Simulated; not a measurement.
# Pd: from a guess to a relaxed structure, part 2 of 2

Aim: relax a trial structure of Pd and see where it ends.

DFT PBE, scalar-relativistic, plane waves, PAW. The steps go on from the part before.

### 5 Relaxation on the finer mesh

The end of the coarse run is made exact in the group found at a tolerance of 0.06 Å and reduced to its primitive cell.

Input file input.yaml:

```yaml
crystal:
  lattice:
    - [0.0, 3.0206011706, 3.0206011706]
    - [3.0206011706, 0.0, 3.0206011706]
    - [3.0206011706, 3.0206011706, 0.0]
  atoms:
    - { symbol: Pd, position: [0.5, 0.5, 0.5], spin: 0.41 }
    - { symbol: Pd, position: [0.25, 0.25, 0.25], spin: 0.39 }
    - { symbol: Pd, position: [0.75, 0.75, 0.75], spin: 0.39 }
basis:
  ecutwfc: 420
kpoints:
  mp_grid: { grid: [14, 14, 14] }
hamiltonian:
  xc: pbe
scf:
  occupations: { method: gaussian, width: 0.1 }
output:
  forces: true
  stress: true
  eigenvalues: true
  populations: true
magnetization:
  spin_polarized: true
relax:
  adjacent_minimum: "off"
  f_tol: 0.01
  max_steps: 80
  cell: { stress_tol: 0.05 }
```

Launch:

```bash
$ dft run input.yaml --threads 1 --pin off --max-ram 2560MiB --backend cpu --events-out ev --progress --plain --runs-dir out
```

The log of the run:

```text
Warning: RAYON_NUM_THREADS=1 ignored (pool sized by the plan → 1); use --threads N
Engine: dft, aarch64-unknown-linux-gnu
Pseudopotentials: kind: paw
Pseudopotential: Pd, paw, valence charge 18, recommended cutoff 420 eV (normal), Pd.paw
Functional definition: PBE
  parameter kappa = 0.804
  parameter beta = 0.06672455060314922
  exchange = pbe_x(kappa = kappa, mu = beta*pi^2/3)
  correlation = pbe_c(beta = beta)
Crystal: 3 atoms, lattice volume = 55.120 Å³
Basis set: ecut = 420 eV, 1067 PW (Γ), exchange–correlation on 60×60×60 points (8 copies of the dense FFT grid, shifted against one another)
Bands: 34, of which v1, the nominal top of the filled ones, is band 27 counted from 1 (26 counted from 0)
Symmetry: 48 space group operations
Space group: Fm-3m (ITA 225), of the structure as read, at distance tolerance 3.8e-5 Å
Magnetic group: BNS 225.116 (UNI 1618), of the structure as read, at distance tolerance 3.8e-5 Å
k-points: 104 of 2744
Non-local potential: Pd, projectors of the file, l = 0: 2, l = 1: 2, l = 2: 2, l = 3: 1
PAW form: soft (Blöchl's): semilocal exchange-correlation on the pseudo side does not see the compensation charge
PAW one-centre angular grid: Pd, 590 points (default); XC on 64 Gauss nodes
Initial density: superposition of atomic densities (chi_scale 0.1, normalization cell)
Starting moments: Σ|m| = 1.19 μB on 3 of 3 sites
Initial wavefunctions: pseudopotential atomic-orbital guess
Functional: x = pbe(κ = 0.804, μ = 0.2195149727645171), c = pbe(β = 0.06672455060314922)
SCF iter   1: F=—  HF=-20920.047278 eV  |F-HF|=—  |Δ(HF+E_count)|=         —  Δρ=7.63e-2 (↑7.63e-2 ↓6.65e-2)  dr2=1.21e1  dr2_m=2.99e-2  M=0.893 μB ∫|m|=0.901 μB  β_m=0.30  ethr=3.10e-3  ⟨swp⟩=5.2  Hψ=26407  notcnv=0  defer=6
preconditioner: auto → Kerker (q_TF=auto, 2.719 Å⁻¹)  [metal: Δε(μ)=0.002 eV  Ē_g=8.334 eV  σ=0.100 eV  W_gap=0.01  n_scr=14 (ndim 8)  ℏωp=27.4 eV  f_vac=0.093  D(μ)=6.88/eV (n_scr^D=112)]
spin=Collinear: Kerker preconditioning applied to the charge; magnetization (m = ρ↑ − ρ↓) channel mixes plain (no charge-response kernel on spin).
SCF iter   2: F=—  HF=-20917.998254 eV  |F-HF|=—  |Δ(HF+E_count)|=    2.05e0  Δρ=4.10e-2 (↑4.10e-2 ↓3.69e-2)  dr2=3.65e0  dr2_m=1.27e-2  M=0.906 μB ∫|m|=0.920 μB  β_m=0.30  ethr=3.10e-3  ⟨swp⟩=2.0  Hψ=12707  notcnv=0  defer=329
SCF iter   3: F=—  HF=-20917.157300 eV  |F-HF|=—  |Δ(HF+E_count)|=   8.41e-1  Δρ=1.54e-2 (↑1.20e-2 ↓1.54e-2)  dr2=2.00e-1  dr2_m=6.80e-3  M=0.903 μB ∫|m|=0.923 μB  β_m=0.30  ethr=3.10e-3  ⟨swp⟩=2.6  Hψ=11527  notcnv=0  defer=326
SCF iter   4: F=—  HF=-20917.144664 eV  |F-HF|=—  |Δ(HF+E_count)|=   1.26e-2  Δρ=3.99e-3 (↑3.99e-3 ↓3.77e-3)  dr2=1.96e-2  dr2_m=4.34e-3  M=0.886 μB ∫|m|=0.910 μB  β_m=0.30  ethr=3.71e-4  ⟨swp⟩=2.0  Hψ=14846  notcnv=0  defer=348
SCF iter   5: F=—  HF=-20917.148551 eV  |F-HF|=—  |Δ(HF+E_count)|=   3.89e-3  Δρ=3.47e-3 (↑3.47e-3 ↓2.67e-3)  dr2=9.80e-3  dr2_m=2.38e-3  M=0.882 μB ∫|m|=0.908 μB  β_m=0.30  ethr=3.62e-5  ⟨swp⟩=1.0  Hψ=6724  notcnv=0  defer=348
SCF iter   6: F=—  HF=-20917.152791 eV  |F-HF|=—  |Δ(HF+E_count)|=   4.24e-3  Δρ=2.22e-3 (↑2.22e-3 ↓1.66e-3)  dr2=3.57e-3  dr2_m=1.33e-3  M=0.877 μB ∫|m|=0.905 μB  β_m=0.30  ethr=1.81e-5  ⟨swp⟩=1.9  Hψ=7485  notcnv=0  defer=348
SCF iter   7: F=—  HF=-20917.155636 eV  |F-HF|=—  |Δ(HF+E_count)|=   2.85e-3  Δρ=1.59e-3 (↑1.45e-3 ↓1.59e-3)  dr2=6.57e-4  dr2_m=7.95e-4  M=0.871 μB ∫|m|=0.901 μB  β_m=0.30  ethr=6.61e-6  ⟨swp⟩=2.0  Hψ=9540  notcnv=0  defer=348
Mixer restart at iter 7: flushing history
spin-set hold released at iteration 7 (site moments contracting): the magnetisation degrees of freedom join the quasi-Newton model from the next iteration; the mixer history was flushed
SCF iter   8: F=—  HF=-20917.155990 eV  |F-HF|=—  |Δ(HF+E_count)|=   3.54e-4  Δρ=1.18e-3 (↑1.16e-3 ↓1.18e-3)  dr2=4.73e-4  dr2_m=4.64e-4  M=0.867 μB ∫|m|=0.899 μB  β_m=0.65  ethr=1.22e-6  ⟨swp⟩=1.1  Hψ=6741  notcnv=0  defer=348
SCF iter   9: F=—  HF=-20917.156806 eV  |F-HF|=—  |Δ(HF+E_count)|=   8.16e-4  Δρ=2.63e-4 (↑1.89e-4 ↓2.63e-4)  dr2=7.61e-5  dr2_m=1.30e-5  M=0.853 μB ∫|m|=0.888 μB  β_m=0.80  ethr=8.76e-7  ⟨swp⟩=2.1  Hψ=10750  notcnv=0  defer=348
SCF iter  10: F=—  HF=-20917.156911 eV  |F-HF|=—  |Δ(HF+E_count)|=   1.06e-4  Δρ=1.44e-4 (↑1.44e-4 ↓1.39e-4)  dr2=3.55e-5  dr2_m=4.71e-6  M=0.848 μB ∫|m|=0.883 μB  β_m=0.90  ethr=1.41e-7  ⟨swp⟩=2.0  Hψ=9348  notcnv=0  defer=348
SCF iter  11: F=—  HF=-20917.156946 eV  |F-HF|=—  |Δ(HF+E_count)|=   3.49e-5  Δρ=1.59e-4 (↑1.59e-4 ↓1.55e-4)  dr2=5.24e-5  dr2_m=4.24e-6  M=0.842 μB ∫|m|=0.876 μB  β_m=0.76  ethr=6.58e-8  ⟨swp⟩=2.0  Hψ=9848  notcnv=0  defer=348
SCF iter  12: F=—  HF=-20917.156945 eV  |F-HF|=—  |Δ(HF+E_count)|=   9.21e-7  Δρ=7.43e-5 (↑7.43e-5 ↓6.84e-5)  dr2=2.20e-6  dr2_m=2.16e-6  M=0.839 μB ∫|m|=0.873 μB  β_m=0.88  ethr=6.58e-8  ⟨swp⟩=2.0  Hψ=9539  notcnv=0  defer=348
SCF iter  13: F=—  HF=-20917.156948 eV  |F-HF|=—  |Δ(HF+E_count)|=   3.16e-6  Δρ=5.04e-5 (↑5.04e-5 ↓4.35e-5)  dr2=3.66e-7  dr2_m=1.04e-6  M=0.832 μB ∫|m|=0.866 μB  β_m=0.94  ethr=4.07e-9  ⟨swp⟩=2.0  Hψ=10836  notcnv=0  defer=348
SCF iter  14: F=—  HF=-20917.156950 eV  |F-HF|=—  |Δ(HF+E_count)|=   1.48e-6  Δρ=4.00e-5 (↑2.98e-5 ↓4.00e-5)  dr2=3.00e-7  dr2_m=5.85e-7  M=0.829 μB ∫|m|=0.863 μB  β_m=0.97  ethr=1.85e-10  ⟨swp⟩=10.0  Hψ=29829  notcnv=0
SCF iter  15: F=—  HF=-20917.156951 eV  |F-HF|=—  |Δ(HF+E_count)|=   1.19e-6  Δρ=1.63e-5 (↑1.63e-5 ↓1.05e-5)  dr2=4.83e-8  dr2_m=8.20e-8  M=0.824 μB ∫|m|=0.857 μB  β_m=0.99  ethr=1.85e-10  ⟨swp⟩=3.3  Hψ=28388  notcnv=0
SCF iter  16: F=—  HF=-20917.156951 eV  |F-HF|=—  |Δ(HF+E_count)|=   1.82e-7  Δρ=3.02e-6 (↑1.45e-6 ↓3.02e-6)  dr2=8.59e-9  dr2_m=1.11e-9  M=0.821 μB ∫|m|=0.854 μB  β_m=0.99  ethr=8.95e-11  ⟨swp⟩=4.2  Hψ=22770  notcnv=0
SCF iter  17: F=-20917.156951 eV  HF=-20917.156951 eV  |F-HF|=3.71e-10  |Δ(HF+E_count)|=   6.70e-9  Δρ=5.46e-7 (↑4.24e-7 ↓5.46e-7)  dr2=3.02e-10  dr2_m=3.77e-11  M=0.820 μB ∫|m|=0.854 μB  ethr=1.59e-11  ⟨swp⟩=3.2  Hψ=16978  notcnv=0
SCF 1 converged in 17 iterations: F = -20917.156951 eV  dr2 = 3.02e-10
relax step   1: F+E_penalty+E_count = -20917.15695132 eV  Δ(F+E_penalty+E_count) = +0.000e0 eV  max|allowed force component| = 3.084e-17 eV/Å  Δτ_max = 0.0000 Å  P = +0.406 GPa  Ω = 55.120 Å³  (17 SCF iters, dr2 threshold 1.00e-7 eV, accepted)
[... 20 lines left out ...]
relax step   2: F+E_penalty+E_count = -20917.15703930 eV  Δ(F+E_penalty+E_count) = -8.799e-5 eV  max|allowed force component| = 2.097e-16 eV/Å  Δτ_max = 0.0000 Å  P = -0.187 GPa  Ω = 55.401 Å³  energy of the carried Pulay correction = -1.012e-4 eV  (9 SCF iters, dr2 threshold 3.00e-7 eV, accepted)
[... 17 lines left out ...]
relax step   3: F+E_penalty+E_count = -20917.15712347 eV  Δ(F+E_penalty+E_count) = -8.417e-5 eV  max|allowed force component| = 2.328e-16 eV/Å  Δτ_max = 0.0000 Å  P = -0.001 GPa  Ω = 55.312 Å³  energy of the carried Pulay correction = -6.928e-5 eV  (9 SCF iters, dr2 threshold 8.71e-8 eV, accepted)
[... 11 lines left out ...]
relax step   4: F+E_penalty+E_count = -20917.15719806 eV  Δ(F+E_penalty+E_count) = -7.459e-5 eV  max|allowed force component| = 2.143e-16 eV/Å  Δτ_max = 0.0000 Å  P = -0.004 GPa  Ω = 55.312 Å³  stress off target by 4.00e-3 GPa  SCF on the basis re-selected at this cell (its energy is not comparable with the rows above)  (6 SCF iters)
basis re-selected at this cell: Δ(F+E_penalty+E_count) = -7.459e-5 eV, ΔP = -0.003 GPa vs the last step (what re-selecting the basis moved, of the pressure what is left beyond the Pulay correction that the steps carried, after the strain that the cell walked since its last selection, with what the two solves' SCF thresholds leave and, on support functions, any second-order correction that the steps lacked; it is no measure of the basis error at this ecutwfc). This SCF's stress stands 4.00e-3 GPa from its target on what of the cell is left free (relax.cell.stress_tol is 5.00e-2 GPa) and its largest allowed force component is 2.14e-16 eV/Å (relax.f_tol is 1.00e-2 eV/Å): within both
SCF converged after 6 iterations
Magnetization: 0.8437 μB (27.4218 up, 26.5782 down)
Absolute magnetization: 0.8779 μB (∫|ρ↑−ρ↓|, with the PAW one-centre terms)
Spin contamination: 0.0025 ħ² per cell (⟨S²⟩ above its minimum at these occupations)
Per-site moments (μB) at R_I (Å): [(0.2885954312335864, 1.0803179487826955), (0.2749857221183022, 1.0803179487826955), (0.27498572211830224, 1.0803179487826955)]
Free energy (F): -20917.157198 eV
Harris-Foulkes:  -20917.157198 eV  (|F-HF|=7.28e-12)
Internal energy: -20917.124204 eV  (E = F + TS)
E sigma→0 (E₀):  -20917.140701 eV
Entropy (-TS):   -0.032994 eV (-10.998 meV/atom)
Fermi energy:    14.707986 eV
--- Per-component energies (eV) ---
  E_band       = -669.043289
  E_kinetic    = 1539.745845
  E_local      = -6702.697920  (includes V_loc(G=0)·N_el)
  E_nonlocal   = 652.581973
  E_hartree    = 2731.457147
  E_xc         = -503.796346
  E_vxc        = -631.719519  (∫ρ·V_xc dr)
  E_paw        = -11251.591875  (= ΣΔE_a)
  E_vpaw       = -989.868813  (= ΣTr[D̂ρ^β])
  E_aug_tail   = 0.000578  (compensation charges beyond the density's cutoff)
  E_ewald      = -7382.823607
  E_smearing   = -0.032994  (= −TS)
  E_closure    = 0.000000  (closes the sum)
  Σ components = -20917.157198   (vs F -20917.157198, Δ=0.00e0)
--- Forces (eV/Å), atoms counted from 1 ---
  atom   1  Pd     0.00000000    -0.00000000     0.00000000
  atom   2  Pd    -0.00000000    -0.00000000    -0.00000000
  atom   3  Pd     0.00000000     0.00000000     0.00000000
  max |Σ_I F_I| component: 3.70e-17 eV/Å
--- Stress (GPa, compression-positive) ---
       -0.004003       0.000000       0.000000
        0.000000      -0.004003       0.000000
        0.000000       0.000000      -0.004003
  P = ⅓ Tr σ = -0.0040 GPa (-0.040 kbar)
--- Band table (eV; the first three rows and the last of 208) ---
  k-point 0 ↑: bands = ["-69.5262", "-69.1067", "-69.0983", "-35.2910", "-35.2910", "-35.2910", "-34.8749", "-34.8749", "-34.8749", "-34.7730", "-34.7730", "-34.7730", "8.9470", "10.4041", "10.4041", "11.4033", "11.4033", "11.4033", "11.6035", "11.6035", "11.6035", "14.0061", "14.0061", "14.2532", "14.2532", "14.2532", "14.4082", "14.4082", "23.9145", "23.9145", "23.9145", "24.7796", "25.4825", "25.6703"]
[... 3 lines left out ...]
--- Relaxed structure (3 steps of the walk, 3 accepted, 1 SCFs on fresh bases) ---
  F+E_penalty+E_count = -20917.15719806 eV   max|allowed force component| = 2.143e-16 eV/Å   (the final SCF, on the basis selected at the relaxed cell)
  cell:  # Å, volume = 55.3122 Å³
    - [6.114446439474708e-34, 3.0241059808003574, 3.0241059808003574]
    - [3.0241059808003574, 5.350140634540369e-34, 3.0241059808003574]
    - [3.0241059808003574, 3.0241059808003574, 1.1464587074015077e-34]
  atoms:
    - { symbol: Pd, position: [0.49999999999999994, 0.49999999999999994, 0.49999999999999994] }
    - { symbol: Pd, position: [0.24999999999999997, 0.24999999999999997, 0.24999999999999997] }
    - { symbol: Pd, position: [0.75, 0.75, 0.75] }
--- Löwdin populations: 3 sites ---
  site symbol       q [e]    m [muB]
     0     Pd     17.3213     0.2947
     1     Pd     17.3636     0.2748
     2     Pd     17.3636     0.2748
  spilling = 0.036139 (of n_electrons = 54.000000)
```

Wall time 2.8 min (1 thread of Arm Neoverse N1, shared host); peak memory 0.52 GiB.

Step by step:

| step | E - E(step 1) (eV/cell) | largest force component (eV/Å) | pressure (GPa) | volume (Å³) |
| --- | --- | --- | --- | --- |
| 1 | 0.0000 | 0.0000 | 0.41 | 55.12 |
| 2 | -0.0001 | 0.0000 | -0.19 | 55.40 |
| 3 | -0.0002 | 0.0000 | 0.00 | 55.31 |
| 4 | -0.0002 | 0.0000 | 0.00 | 55.31 |

Step 1 is the start. Step 4 repeats the geometry before it on a plane-wave basis chosen anew for that cell, so its energy need not be comparable with the rows above.

Lengths and angles in the start's conventional setting:

|  | before | after | change |
| --- | --- | --- | --- |
| a (Å) | 6.041 | 6.048 | +0.1 % |
| b (Å) | 6.041 | 6.048 | +0.1 % |
| c (Å) | 6.041 | 6.048 | +0.1 % |
| volume (Å³/atom) | 18.37 | 18.44 | +0.3 % |
| shortest distance (Å) | 2.616 | 2.619 | +0.1 % |
| space group (0.01 Å) | Fm-3m | Fm-3m | same |

Forces and stress were held to the start's 48 operations: a distortion of lower symmetry was not tested.

By site:

```
atom  moment in the atom's sphere (μB)  Löwdin electrons
 Pd1                              0.29             17.32
 Pd2                              0.27             17.36
 Pd3                              0.27             17.36
```

The Löwdin counts miss 1.95 of the 54 electrons, which the atomic orbitals do not span, so they are no charges.

### 6 Variant: ecutwfc 18.4 Ry, scf.algorithm direct_min, n_extra_bands 16

Input file input.yaml:

```yaml
crystal:
  lattice:
    - [0.0, 3.0241059808, 3.0241059808]
    - [3.0241059808, 0.0, 3.0241059808]
    - [3.0241059808, 3.0241059808, 0.0]
  atoms:
    - { symbol: Pd, position: [0.5, 0.5, 0.5], spin: 0.41 }
    - { symbol: Pd, position: [0.25, 0.25, 0.25], spin: 0.39 }
    - { symbol: Pd, position: [0.75, 0.75, 0.75], spin: 0.39 }
basis:
  ecutwfc: "18.4 Ry"
kpoints:
  mp_grid: { grid: [14, 14, 14] }
hamiltonian:
  xc: pbe
scf:
  occupations: { method: gaussian, width: 0.1 }
  algorithm: direct_min
  n_extra_bands: 16
output:
  forces: true
  eigenvalues: true
  stress: true
magnetization:
  spin_polarized: true
```

Launch:

```bash
$ dft run input.yaml --threads 1 --pin off --max-ram 2560MiB --backend cpu --events-out ev --progress --plain --runs-dir out
```

The log of the run, shortened:

```text
Warning: basis.ecutwfc = 250.34475346308957 eV is below the records' recommended 420 eV, and the density's cutoff is lower with it unless basis.ecutrho_ratio is high enough to keep the records' density cutoff: compare with a run at a higher cutoff
Warning: RAYON_NUM_THREADS=1 ignored (pool sized by the plan → 1); use --threads N
scf.n_extra_bands = 16 over 27 filled bands (N_el = 54.0): the run solves 43 bands
[...]
[... 3 set-up lines as earlier in the session ...]
[...]
Crystal: 3 atoms, lattice volume = 55.312 Å³
Basis set: ecut = 250.34475346308957 eV, 531 PW (Γ), exchange–correlation on 48×48×48 points (8 copies of the dense FFT grid, shifted against one another)
Bands: 43, of which v1, the nominal top of the filled ones, is band 27 counted from 1 (26 counted from 0)
[... 2 set-up lines as earlier in the session ...]
[...]
SCF converged after 14 iterations
Magnetization: 0.7929 μB (27.3964 up, 26.6036 down)
Absolute magnetization: 0.8220 μB (∫|ρ↑−ρ↓|, with the PAW one-centre terms)
Spin contamination: 0.0026 ħ² per cell (⟨S²⟩ above its minimum at these occupations)
Per-site moments (μB) at R_I (Å): [(0.2781591049340751, 1.080317948782568), (0.2541770010936988, 1.080317948782568), (0.254177001093699, 1.080317948782568)]
Free energy (F): -20911.663079 eV
[...]
E sigma→0 (E₀):  -20911.646862 eV
Entropy (-TS):   -0.032433 eV (-10.811 meV/atom)
Fermi energy:    14.667065 eV
[...]
--- Forces (eV/Å), atoms counted from 1 ---
  atom   1  Pd     0.00000000    -0.00000000     0.00000000
  atom   2  Pd     0.00000000     0.00000000    -0.00000000
  atom   3  Pd     0.00000000     0.00000000     0.00000000
[...]
--- Stress (GPa, compression-positive) ---
        3.982415      -0.000000       0.000000
       -0.000000       3.982415      -0.000000
        0.000000      -0.000000       3.982415
  P = ⅓ Tr σ = 3.9824 GPa (39.824 kbar)
--- Band table (eV; the first three rows and the last of 208) ---
[...]
```

Run time: 2.2 min. Hardware: 1 thread of Arm Neoverse N1, shared host; peak memory 0.88 GiB.

```
    run     ending  energy change  pressure (GPa)  gap (eV)  abs. moment (μB)  force (eV/Å)  cycles     time
 step 5  converged              0             0.0      0.00              0.88          0.00       -  2.8 min
variant  converged  +1.83 eV/atom             4.0      0.00              0.82          0.00      14  2.2 min
```

Changing the cutoff, solver and band count moves the energy by +1.83 eV/atom, and the pressure goes from 0.0 to 4.0 GPa and the absolute moment goes from 0.88 to 0.82 μB. The lower cutoff gives the higher energy: the smaller basis describes the state less well. The log warns that the cutoff is under what these potentials recommend, so the shift is basis error. These settings are too coarse to quote as the system's properties.

### 7 Outcome

The summary covers parts 1 to 2. Changes of volume or cell count from the first structure of part 1.

| quantity | value |
| --- | --- |
| symmetry at the end (tolerance 0.05 Å) | space group Fm-3m (No. 225) |
| conventional cell | a = 6.048 Å, b = 6.048 Å, c = 6.048 Å, α = 90.00°, β = 90.00°, γ = 90.00° |
| volume | 18.44 Å³/atom |
| energy over the standard state | +0.47 eV/atom |
| gap on the mesh | none (metal) |
| total moment | 0.84 μB/cell |

The space group Fm-3m (No. 225) is kept, and the volume per atom grows by 13.7 % from the first guess. It lies above the element's standard state, so it is metastable at best. No finished test with a distortion of lower symmetry is shown, so the end may be a saddle point. Other magnetic orders were not searched. That is the cell relaxed with PBE. The calculation is for a static lattice.
